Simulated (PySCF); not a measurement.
# One shape, several levels: AlBH2OF2 (SMILES O[B](F)[AlH][F])

Aim: a comparison of 6 runs (MP2/STO-3G, MP2/3-21G, MP2/6-31G*, MP2/6-31+G*, MP2/6-311+G**, MP2/6-311++G(2d,2p)) of AlBH2OF2. The job is set up through a Python script.

Program for the calculation: PySCF 2.14.0.

## Step 1: The structure to begin with

AlBH2OF2: 7 atoms, total charge 0, spin state singlet. SMILES: `O[B](F)[AlH][F]`. The coordinates come from a PBE0-D4/def2-TZVP relaxation. This is one conformer, not always the lowest.

Bond lengths: O1–B2 1.351 Å, B2–F3 1.331 Å, B2–Al4 2.153 Å, Al4–F5 1.661 Å, O1–H6 0.961 Å, Al4–H7 1.580 Å. Angles: O1–B2–F3 115.5°, O1–B2–Al4 122.4°, F3–B2–Al4 122.1°, B2–Al4–F5 111.0°, B2–O1–H6 113.4°, B2–Al4–H7 132.2°, F5–Al4–H7 116.8°.

## Step 2: The energy at MP2/STO-3G (run 1)

The input, input.py:

```python
from pyscf import gto, mp

mol = gto.M(
    atom='''
O      0.873620    -0.314639     3.342926
B      0.967162    -1.276699     0.980957
F      2.212491    -3.448372     0.745497
Al    -0.777622     0.569941    -2.196051
F     -2.178287     3.237290    -1.318651
H     -0.037606     1.251566     3.448750
H     -0.944107    -0.147777    -5.089599
''',
    max_memory=1860,
    unit='bohr',
    charge=0,
    verbose=3,
    spin=0,
    basis='sto-3g',
)

mf = mol.RHF()
mf.conv_tol = 1e-10
mf.kernel()
if not mf.converged:
    mf = mf.newton().run(mf.mo_coeff, mf.mo_occ)

pt = mp.MP2(mf, frozen=9).run()
e_tot = pt.e_tot
print('E = %.10f Eh' % e_tot)
```

Started as:

```bash
$ OMP_NUM_THREADS=1 python input.py
```

Standard output:

```text
converged SCF energy = -534.592372822946
E(RMP2) = -534.733391656567  E_corr = -0.14101883362106
E(SCS-RMP2) = -534.739024562961  E_corr = -0.146651740015132
E = -534.7333916566 Eh
```

Wall time 0.46 s (1 thread of AMD EPYC 9R45 (Zen 5), shared host); peak memory 0.12 GiB.

## Step 3: The energy at MP2/3-21G (run 2)

The input, input.py:

```python
# O[B](F)[AlH][F]
from pyscf import gto, scf, mp

molecule = gto.M(
    atom='''
O      0.873620    -0.314639     3.342926
B      0.967162    -1.276699     0.980957
F      2.212491    -3.448372     0.745497
Al    -0.777622     0.569941    -2.196051
F     -2.178287     3.237290    -1.318651
H     -0.037606     1.251566     3.448750
H     -0.944107    -0.147777    -5.089599
''',
    spin=0,
    max_memory=1860,
    basis='3-21g',
    charge=0,
    verbose=3,
    unit='bohr',
)

hf = scf.RHF(molecule)
hf.conv_tol = 1e-10
hf.kernel()
if not hf.converged:
    hf = hf.newton().run(hf.mo_coeff, hf.mo_occ)

pt = mp.MP2(hf, frozen=9).run()
e_tot = pt.e_tot
print(f'total energy: {e_tot:.8f} hartree')
```

Started as:

```bash
$ OMP_NUM_THREADS=1 python input.py
```

Standard output:

```text
converged SCF energy = -538.726946818286
E(RMP2) = -539.167123707212  E_corr = -0.440176888926221
E(SCS-RMP2) = -539.157821103945  E_corr = -0.430874285659861
total energy: -539.16712371 hartree
```

Run time: 0.5 s. Hardware: 1 thread of AMD EPYC 9R45 (Zen 5), shared host; peak memory 0.13 GiB.

Run 3 isn't shown in full; the table further down has it.

## Step 4: The energy at MP2/6-31+G(d) (spherical functions) (run 4)

The input, start.xyz:

```xyz
7

O      0.462300    -0.166500     1.769000
B      0.511800    -0.675600     0.519100
F      1.170800    -1.824800     0.394500
Al    -0.411500     0.301600    -1.162100
F     -1.152700     1.713100    -0.697800
H     -0.019900     0.662300     1.825000
H     -0.499600    -0.078200    -2.693300
```

The input, run.py:

```python
from pyscf import gto, mp

molecule = gto.M(
    atom='start.xyz',
    spin=0,
    charge=0,
    basis='6-31+g*',
    max_memory=1860,
    verbose=4,
)

calc0 = molecule.RHF()
calc0.conv_tol = 1e-10
calc0.kernel()
if not calc0.converged:
    calc0 = calc0.newton().run(calc0.mo_coeff, calc0.mo_occ)

pt = mp.MP2(calc0, frozen=9).run()
e_tot = pt.e_tot
print('E = %.10f Eh' % e_tot)
```

Started as:

```bash
$ OMP_NUM_THREADS=1 python run.py
```

Standard output:

```text
PySCF version 2.14.0

[... 63 lines left out ...]
converged SCF energy = -541.675289516049
[... 1 line left out ...]
******** <class 'pyscf.mp.mp2.RMP2'> ********
nocc = 14, nmo = 89
frozen orbitals 9
E(RMP2) = -542.332036886495  E_corr = -0.656747370445127
E(SCS-RMP2) = -542.31046814203  E_corr = -0.635178625980653
E_corr(same-spin) = -0.176444098330962
E_corr(oppo-spin) = -0.480303272114166
E = -542.3320368865 Eh
```

Wall time 1.6 s (1 thread of AMD EPYC 9R45 (Zen 5), shared host); peak memory 0.25 GiB.

Run 5 isn't shown in full; the table further down has it.

## Step 5: The energy at MP2/6-311++G(2d,2p) (run 6)

The input, job.py:

```python
# O[B](F)[AlH][F]
from pyscf import gto, scf, mp

mol = gto.M(
    atom='''
O    0.462300  -0.166500   1.769000
B    0.511800  -0.675600   0.519100
F    1.170800  -1.824800   0.394500
Al  -0.411500   0.301600  -1.162100
F   -1.152700   1.713100  -0.697800
H   -0.019900   0.662300   1.825000
H   -0.499600  -0.078200  -2.693300
''',
    max_memory=1860,
    verbose=3,
    basis='6-311++g(2d,2p)',
)

mf = scf.RHF(mol)
mf.conv_tol = 1e-10
mf.kernel()
if not mf.converged:
    mf = mf.newton().run(mf.mo_coeff, mf.mo_occ)

pt = mp.MP2(mf, frozen=9).run()
etot = pt.e_tot
print('Final energy', etot)
```

Started as:

```bash
$ OMP_NUM_THREADS=1 python job.py
```

Standard output:

```text
converged SCF energy = -541.793854384556
E(RMP2) = -542.621283531293  E_corr = -0.827429146736796
E(SCS-RMP2) = -542.598654478101  E_corr = -0.804800093544925
Final energy -542.621283531293
```

Wall time 6.3 s (1 thread of AMD EPYC 9R45 (Zen 5), shared host); peak memory 1 GiB.

## Step 6: The series

```csv
run,level,energy (Eh),dipole moment (D) of the reference,HOMO energy (eV),LUMO energy (eV),wall time
1,MP2/STO-3G,-534.733392,0.90,-7.13,7.65,0.46 s
2,MP2/3-21G,-539.167124,1.24,-10.92,0.75,0.5 s
3,MP2/6-31G* (spherical functions),-542.298630,1.00,-10.94,0.83,0.98 s
4,MP2/6-31+G* (spherical functions),-542.332037,1.15,-11.20,0.35,1.6 s
5,MP2/6-311+G**,-542.536656,1.07,-11.23,0.30,2.9 s
6,"MP2/6-311++G(2d,2p)",-542.621284,1.02,-11.19,0.34,6.3 s
```

## Step 7: What came out

| quantity | value |
| --- | --- |
| run 6: total energy | -542.62128 Eh |
| run 6: dipole moment (Hartree–Fock density) | 1.02 D |
| run 6: HOMO energy (Hartree–Fock orbitals) | -11.19 eV |
| run 6: LUMO energy (Hartree–Fock orbitals) | 0.34 eV |
| run 6: HOMO–LUMO gap (Hartree–Fock orbitals) | 11.53 eV |
| run 6: correlation energy (9 core orbitals frozen) | -827.4 mEh |

What this shows: In run 1 the basis is minimal, so the values are rough. All runs together took 13 s, the longest 6.3 s.
